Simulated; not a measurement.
# HfTi3O8: the cell at several levels of theory

Cell and atoms of HfTi3O8 in the rutile host structure are relaxed in turn with PBE, r2SCAN and PBEsol. This is a trial cell built on a prototype, not taken from a measured structure, and it needn't be the compound's ground state.

Code: an electronic-structure code. PAW datasets, plane waves, zero pressure. The cell comes from a prototype generator: it can be a known phase or a hypothetical one. Spin polarisation is off.

## Step 1: Starting point

This is the cell as the run starts from it, not yet at rest; its lengths are not the crystal's.

Space group Cmmm (No. 65), orthorhombic; conventional cell a = 7.193 Å, b = 7.193 Å, c = 6.848 Å, 14.76 Å³ an atom. Near Ti stand 6 O at 2.20–2.21 Å; near Hf stand 6 O at 2.20–2.21 Å; near O stand 2 Ti at 2.20–2.21 Å and 1 Hf at 2.21 Å; near O stand 1 Hf at 2.20 Å and 2 Ti at 2.21 Å.

Coordinates:

```
CELL_PARAMETERS angstrom
3.59666 -3.59666 0.00000
3.59666 3.59666 0.00000
0.00000 0.00000 6.84801
ATOMIC_POSITIONS crystal
Ti 0.50000 0.50000 0.25000
Hf 0.00000 0.00000 0.00000
O 0.19403 0.19403 0.25000
O 0.80597 0.80597 0.25000
O 0.69403 0.30597 0.00000
O 0.30597 0.69403 0.00000
Ti 0.50000 0.50000 0.75000
Ti 0.00000 0.00000 0.50000
O 0.19403 0.19403 0.75000
O 0.80597 0.80597 0.75000
O 0.69403 0.30597 0.50000
O 0.30597 0.69403 0.50000
```

## Step 2: Relaxing with PBE

input.yaml

```yaml
crystal:
  lattice:
    - [3.59665852, -3.59665852, 0.0]
    - [3.59665852, 3.59665852, 0.0]
    - [0.0, 0.0, 6.84801201]
  atoms:
    - { symbol: Ti, position: [0.5, 0.5, 0.25] }
    - { symbol: Hf, position: [0.0, 0.0, 0.0] }
    - { symbol: O, position: [0.1940277, 0.1940277, 0.25] }
    - { symbol: O, position: [0.8059723, 0.8059723, 0.25] }
    - { symbol: O, position: [0.6940277, 0.3059723, 0.0] }
    - { symbol: O, position: [0.3059723, 0.6940277, 0.0] }
    - { symbol: Ti, position: [0.5, 0.5, 0.75] }
    - { symbol: Ti, position: [0.0, 0.0, 0.5] }
    - { symbol: O, position: [0.1940277, 0.1940277, 0.75] }
    - { symbol: O, position: [0.8059723, 0.8059723, 0.75] }
    - { symbol: O, position: [0.6940277, 0.3059723, 0.5] }
    - { symbol: O, position: [0.3059723, 0.6940277, 0.5] }
kpoints:
  mp_grid: { grid: [4, 4, 4] }
hamiltonian:
  xc: pbe
scf:
  occupations: { method: fermi_dirac, width: 0.02 }
relax:
  f_tol: 0.005
  cell: {}
```

The log of the run:

```text
Engine: dft, x86_64-unknown-linux-gnu
Pseudopotentials: kind: paw
Pseudopotential: Ti, paw, valence charge 12, recommended cutoff 420 eV (normal), Ti.paw
Pseudopotential: Hf, paw, valence charge 26, recommended cutoff 420 eV (normal), Hf.paw
Pseudopotential: O, paw, valence charge 6, recommended cutoff 420 eV (normal), O.paw
Functional definition: PBE
  parameter kappa = 0.804
  parameter beta = 0.06672455060314922
  exchange = pbe_x(kappa = kappa, mu = beta*pi^2/3)
  correlation = pbe_c(beta = beta)
Crystal: 12 atoms, lattice volume = 177.171 Å³
Basis set: ecut = 420 eV, 3479 PW (Γ), exchange–correlation on 72×72×96 points (8 copies of the dense FFT grid, shifted against one another)
Bands: 67, of which v1, the nominal top of the filled ones, is band 55 counted from 1 (54 counted from 0)
Symmetry: 8 space group operations
Space group: Cmmm (ITA 65), of the structure as read, at distance tolerance 5.6e-5 Å
k-points: 21 of 64
Non-local potential: Ti, projectors of the file, l = 0: 3, l = 1: 2, l = 2: 3, l = 3: 1
Non-local potential: Hf, projectors of the file, l = 0: 3, l = 1: 2, l = 2: 2, l = 3: 3
Non-local potential: O, projectors of the file, l = 0: 2, l = 1: 2, l = 2: 1
PAW form: soft (Blöchl's): semilocal exchange-correlation on the pseudo side does not see the compensation charge
PAW one-centre angular grid: Ti, 590 points (default); XC on 64 Gauss nodes
PAW one-centre angular grid: Hf, 590 points (default); XC on 64 Gauss nodes
PAW one-centre angular grid: O, 110 points (default); XC on 64 Gauss nodes
Initial density: superposition of atomic densities (neutral atoms: chi_scale 0, normalization atom), corrected by the library's trained network
Initial wavefunctions: pseudopotential atomic-orbital guess
Functional: x = pbe(κ = 0.804, μ = 0.2195149727645171), c = pbe(β = 0.06672455060314922)
SCF iter   1: F=—  HF=-27771.113199 eV  |F-HF|=—  |Δ(HF+E_count)|=         —  Δρ=3.30e-3  dr2=2.38e-2  ethr=1.77e-3  ⟨swp⟩=5.2  Hψ=4653  notcnv=0
preconditioner: auto → Resta (q_TF=auto, 2.520 Å⁻¹)  ε∞=9.1  [insulator: Δε(μ)=1.126 eV  Ē_g=8.668 eV  σ=0.020 eV  W_gap=1.00  n_scr=40 (ndim 8)  ℏωp=24.6 eV  f_vac=0.080  D(μ)=0.00/eV (n_scr^D=0)  ε∞_Penn≈9.1]
SCF iter   2: F=—  HF=-27771.115514 eV  |F-HF|=—  |Δ(HF+E_count)|=   2.31e-3  Δρ=2.47e-3  dr2=9.59e-3  ethr=2.16e-5  ⟨swp⟩=2.1  Hψ=2635  notcnv=0  defer=69
SCF iter   3: F=—  HF=-27771.115320 eV  |F-HF|=—  |Δ(HF+E_count)|=   1.94e-4  Δρ=1.25e-3  dr2=3.19e-3  ethr=8.72e-6  ⟨swp⟩=2.0  Hψ=2219  notcnv=0  defer=69
SCF iter   4: F=—  HF=-27771.115716 eV  |F-HF|=—  |Δ(HF+E_count)|=   3.96e-4  Δρ=7.58e-4  dr2=1.84e-3  ethr=2.90e-6  ⟨swp⟩=2.0  Hψ=2012  notcnv=0  defer=69
SCF iter   5: F=—  HF=-27771.115831 eV  |F-HF|=—  |Δ(HF+E_count)|=   1.15e-4  Δρ=1.87e-4  dr2=1.71e-4  ethr=1.67e-6  ⟨swp⟩=2.0  Hψ=1723  notcnv=0  defer=69
SCF iter   6: F=—  HF=-27771.115173 eV  |F-HF|=—  |Δ(HF+E_count)|=   6.57e-4  Δρ=1.40e-4  dr2=5.45e-5  ethr=1.55e-7  ⟨swp⟩=2.0  Hψ=2361  notcnv=0  defer=69
SCF iter   7: F=—  HF=-27771.115014 eV  |F-HF|=—  |Δ(HF+E_count)|=   1.59e-4  Δρ=4.51e-5  dr2=7.34e-6  ethr=4.96e-8  ⟨swp⟩=2.0  Hψ=1790  notcnv=0  defer=69
SCF iter   8: F=—  HF=-27771.115016 eV  |F-HF|=—  |Δ(HF+E_count)|=   1.92e-6  Δρ=4.00e-5  dr2=3.38e-6  ethr=6.68e-9  ⟨swp⟩=2.1  Hψ=2166  notcnv=0  defer=69
SCF iter   9: F=—  HF=-27771.115017 eV  |F-HF|=—  |Δ(HF+E_count)|=   4.06e-7  Δρ=1.90e-5  dr2=7.05e-7  ethr=3.08e-9  ⟨swp⟩=2.0  Hψ=1838  notcnv=0  defer=69
SCF iter  10: F=-27771.115017 eV  HF=-27771.115017 eV  |F-HF|=4.50e-8  |Δ(HF+E_count)|=   3.93e-7  Δρ=6.21e-6  dr2=7.53e-8  ethr=9.09e-11  ⟨swp⟩=2.3  Hψ=5158  notcnv=0
SCF 1 converged in 10 iterations: F = -27771.115017 eV  dr2 = 7.53e-8
relax step   1: F+E_penalty+E_count = -27771.11501696 eV  Δ(F+E_penalty+E_count) = +0.000e0 eV  max|allowed force component| = 1.231e0 eV/Å  Δτ_max = 0.0000 Å  P = -33.177 GPa  Ω = 177.171 Å³  (10 SCF iters, dr2 threshold 1.00e-7 eV, accepted)
[... from here on, the SCF cycles and remarks between the steps are left out ...]
relax step   2: F+E_penalty+E_count = -27775.04752348 eV  Δ(F+E_penalty+E_count) = -3.933e0 eV  max|allowed force component| = 1.045e0 eV/Å  Δτ_max = 0.0265 Å  P = -24.142 GPa  Ω = 157.486 Å³  energy of the carried Pulay correction = +7.589e-2 eV  (10 SCF iters, dr2 threshold 1.20e-6 eV, accepted)
relax step   3: F+E_penalty+E_count = -27777.18590149 eV  Δ(F+E_penalty+E_count) = -2.138e0 eV  max|allowed force component| = 4.328e-1 eV/Å  Δτ_max = 0.0470 Å  P = -7.572 GPa  Ω = 140.434 Å³  energy of the carried Pulay correction = +1.493e-1 eV  (10 SCF iters, dr2 threshold 1.20e-6 eV, accepted)
relax step   4: F+E_penalty+E_count = -27777.36542258 eV  Δ(F+E_penalty+E_count) = -1.795e-1 eV  max|allowed force component| = 1.476e-1 eV/Å  Δτ_max = 0.0430 Å  P = +2.876 GPa  Ω = 133.463 Å³  energy of the carried Pulay correction = +1.816e-1 eV  (8 SCF iters, dr2 threshold 1.20e-6 eV, accepted)
relax step   5: F+E_penalty+E_count = -27777.38827106 eV  Δ(F+E_penalty+E_count) = -2.285e-2 eV  max|allowed force component| = 6.967e-2 eV/Å  Δτ_max = 0.0094 Å  P = -0.128 GPa  Ω = 134.993 Å³  energy of the carried Pulay correction = +1.744e-1 eV  (7 SCF iters, dr2 threshold 1.20e-6 eV, accepted)
relax step   6: F+E_penalty+E_count = -27777.38936166 eV  Δ(F+E_penalty+E_count) = -1.091e-3 eV  max|allowed force component| = 1.314e-2 eV/Å  Δτ_max = 0.0034 Å  P = -0.082 GPa  Ω = 134.909 Å³  energy of the carried Pulay correction = +1.748e-1 eV  (6 SCF iters, dr2 threshold 3.03e-7 eV, accepted)
relax step   7: F+E_penalty+E_count = -27777.38987042 eV  Δ(F+E_penalty+E_count) = -5.088e-4 eV  max|allowed force component| = 6.802e-3 eV/Å  Δτ_max = 0.0006 Å  P = +0.018 GPa  Ω = 134.815 Å³  energy of the carried Pulay correction = +1.752e-1 eV  (6 SCF iters, dr2 threshold 4.53e-8 eV, accepted)
relax step   8: F+E_penalty+E_count = -27777.38984216 eV  Δ(F+E_penalty+E_count) = +2.826e-5 eV  max|allowed force component| = 5.118e-4 eV/Å  Δτ_max = 0.0005 Å  P = -0.001 GPa  Ω = 134.822 Å³  energy of the carried Pulay correction = +1.752e-1 eV  (6 SCF iters, dr2 threshold 2.89e-9 eV, accepted)
relax step   9: F+E_penalty+E_count = -27777.34380817 eV  Δ(F+E_penalty+E_count) = +4.603e-2 eV  max|allowed force component| = 8.177e-4 eV/Å  Δτ_max = 0.0000 Å  P = -0.736 GPa  Ω = 134.822 Å³  stress off target by 7.40e-1 GPa  SCF on the basis re-selected at this cell (its energy is not comparable with the rows above)  (9 SCF iters)
relax step  10: F+E_penalty+E_count = -27777.34718096 eV  Δ(F+E_penalty+E_count) = -3.373e-3 eV  max|allowed force component| = 8.540e-3 eV/Å  Δτ_max = 0.0017 Å  P = +0.051 GPa  Ω = 134.308 Å³  energy of the carried Pulay correction = +2.271e-3 eV  (6 SCF iters, dr2 threshold 1.20e-6 eV, accepted)
relax step  11: F+E_penalty+E_count = -27777.34705911 eV  Δ(F+E_penalty+E_count) = +1.219e-4 eV  max|allowed force component| = 5.909e-4 eV/Å  Δτ_max = 0.0003 Å  P = +0.001 GPa  Ω = 134.339 Å³  energy of the carried Pulay correction = +2.136e-3 eV  (5 SCF iters, dr2 threshold 1.54e-8 eV, accepted)
relax step  12: F+E_penalty+E_count = -27777.34492938 eV  Δ(F+E_penalty+E_count) = +2.130e-3 eV  max|allowed force component| = 6.282e-4 eV/Å  Δτ_max = 0.0000 Å  P = -0.022 GPa  Ω = 134.339 Å³  stress off target by 2.81e-2 GPa  SCF on the basis re-selected at this cell (its energy is not comparable with the rows above)  (6 SCF iters)
basis re-selected at this cell: Δ(F+E_penalty+E_count) = +2.130e-3 eV, ΔP = -0.024 GPa vs the last step (what re-selecting the basis moved, of the pressure what is left beyond the Pulay correction that the steps carried, after the strain that the cell walked since its last selection, with what the two solves' SCF thresholds leave and, on support functions, any second-order correction that the steps lacked; it is no measure of the basis error at this ecutwfc). This SCF's stress stands 2.81e-2 GPa from its target on what of the cell is left free (relax.cell.stress_tol is 5.00e-2 GPa) and its largest allowed force component is 6.28e-4 eV/Å (relax.f_tol is 5.00e-3 eV/Å): within both
SCF converged after 6 iterations
Free energy (F): -27777.344929 eV
Harris-Foulkes:  -27777.344929 eV  (|F-HF|=1.46e-11)
Internal energy: -27777.344929 eV  (E = F + TS)
E sigma→0 (E₀):  -27777.344929 eV
Fermi energy:    10.723992 eV
--- Per-component energies (eV) ---
  E_band       = -709.270906
  E_kinetic    = 2635.807836
  E_local      = -11707.669334  (includes V_loc(G=0)·N_el)
  E_nonlocal   = -852.360006
  E_hartree    = 4981.662272
  E_xc         = -1185.221585
  E_vxc        = -1388.463982  (∫ρ·V_xc dr)
  E_paw        = -11325.882377  (= ΣΔE_a)
  E_vpaw       = 640.070098  (= ΣTr[D̂ρ^β])
  E_aug_tail   = 0.020217  (compensation charges beyond the density's cutoff)
  E_ewald      = -10323.701953
  E_smearing   = -0.000000  (= −TS)
  E_closure    = -0.000000  (closes the sum)
  Σ components = -27777.344929   (vs F -27777.344929, Δ=0.00e0)
--- Forces (eV/Å), atoms counted from 1 ---
  atom   1  Ti     0.00000000     0.00000000    -0.00013097
  atom   2  Hf    -0.00000000     0.00000000     0.00000000
  atom   3  O     -0.00062820     0.00000000     0.00026411
  atom   4  O      0.00062820     0.00000000     0.00026411
  atom   5  O      0.00000000    -0.00026767     0.00000000
  atom   6  O      0.00000000     0.00026767     0.00000000
  atom   7  Ti     0.00000000     0.00000000     0.00013097
  atom   8  Ti     0.00000000     0.00000000     0.00000000
  atom   9  O     -0.00062820     0.00000000    -0.00026411
  atom  10  O      0.00062820     0.00000000    -0.00026411
  atom  11  O      0.00000000    -0.00059848     0.00000000
  atom  12  O      0.00000000     0.00059848     0.00000000
  max |Σ_I F_I| component: 1.73e-18 eV/Å
--- Stress (GPa, compression-positive) ---
       -0.022473       0.000000       0.000000
        0.000000      -0.028107       0.000000
        0.000000       0.000000      -0.016244
  P = ⅓ Tr σ = -0.0223 GPa (-0.223 kbar)
--- Band table (eV; the first three rows and the last of 21) ---
  k-point 0: bands = ["-50.8530", "-47.1884", "-47.1582", "-47.0995", "-23.6370", "-23.4729", "-23.4485", "-23.4149", "-23.3644", "-23.3556", "-23.2841", "-23.2823", "-23.2809", "-19.7383", "-19.6756", "-19.6307", "-8.2211", "-7.2298", "-7.0696", "-6.8245", "-6.8028", "-6.7487", "-6.4609", "-6.3562", "-0.6980", "-0.6931", "-0.6930", "-0.6802", "-0.6688", "-0.6619", "-0.6597", "4.1335", "4.6039", "5.1395", "5.3920", "5.5877", "6.0661", "6.0918", "6.2085", "6.2481", "6.2853", "6.3271", "7.0191", "7.1412", "7.2829", "7.4841", "7.6194", "7.7683", "7.9261", "8.2682", "8.5804", "9.0560", "9.3207", "9.3250", "9.7498", "11.8385", "12.0888", "12.2141", "12.2522", "12.6140", "12.6769", "12.6929", "13.3262", "13.4607", "14.0876", "14.6684", "15.0108"]
[... 3 lines left out ...]
--- Relaxed structure (10 steps of the walk, 10 accepted, 2 SCFs on fresh bases) ---
  F+E_penalty+E_count = -27777.34492938 eV   max|allowed force component| = 6.282e-4 eV/Å   (the final SCF, on the basis selected at the relaxed cell)
  cell:  # Å, volume = 134.3386 Å³
    - [3.312625190744752, -3.33572049163869, 0.0]
    - [3.312625190744752, 3.33572049163869, 0.0]
    - [0.0, 0.0, 6.078674165306367]
  atoms:
    - { symbol: Ti, position: [0.5, 0.5, 0.2555435015518327] }
    - { symbol: Hf, position: [-1.205788279823135e-19, 3.0144706995578206e-20, 2.27920070115929e-19] }
    - { symbol: O, position: [0.1994185369363109, 0.1994185369363109, 0.26377060667704977] }
    - { symbol: O, position: [0.800581463063689, 0.800581463063689, 0.26377060667704977] }
    - { symbol: O, position: [0.6866817263299133, 0.3133182736700867, 2.27920070115929e-19] }
    - { symbol: O, position: [0.3133182736700867, 0.6866817263299133, 2.27920070115929e-19] }
    - { symbol: Ti, position: [0.5, 0.5, 0.7444564984481673] }
    - { symbol: Ti, position: [-1.2057882798231335e-19, 3.0144706995578345e-20, 0.5] }
    - { symbol: O, position: [0.1994185369363109, 0.1994185369363109, 0.7362293933229506] }
    - { symbol: O, position: [0.800581463063689, 0.800581463063689, 0.7362293933229506] }
    - { symbol: O, position: [0.6936761363077877, 0.30632386369221226, 0.5] }
    - { symbol: O, position: [0.30632386369221226, 0.6936761363077877, 0.5] }
```

Run time: 45 s. Hardware: 1 × NVIDIA H100 80GB HBM3 with 2 threads of AMD EPYC 7R13 (Zen 3), shared host; peak host memory 1.2 GiB.

Ionic steps:

```csv
step,energy change (meV/atom),largest force (eV/Å),pressure (GPa),volume (Å³/atom)
1,0.0,1.2314,-33.18,14.764
2,-327.7,1.0449,-24.14,13.124
3,-505.9,0.4328,-7.57,11.703
4,-520.9,0.1475,2.88,11.122
5,-522.8,0.0697,-0.13,11.249
6,-522.9,0.0131,-0.08,11.242
7,-522.9,0.0068,0.02,11.235
8,-522.9,0.0005,0.00,11.235
9,-519.1,0.0008,-0.74,11.235
10,-519.3,0.0085,0.05,11.192
11,-519.3,0.0006,0.00,11.195
12,-519.2,0.0006,-0.02,11.195
```

Steps 9, 12 solve the same cell on a plane-wave basis chosen anew, so the energy can jump there without a move.

The table lists every geometry solved, with passes on a fresh basis, whose energies don't compare exactly with the rows above.

|  | before | after | change |
| --- | --- | --- | --- |
| a (Å) | 7.193 | 6.625 | -7.90 % |
| b (Å) | 7.193 | 6.671 | -7.26 % |
| c (Å) | 6.848 | 6.079 | -11.23 % |
| volume (Å³/atom) | 14.764 | 11.195 | -24.18 % |
| shortest distance (Å) | 2.201 | 1.951 | -11.34 % |
| space group | Cmmm | Cmmm | same |

(Continued in part 2 of 3.)
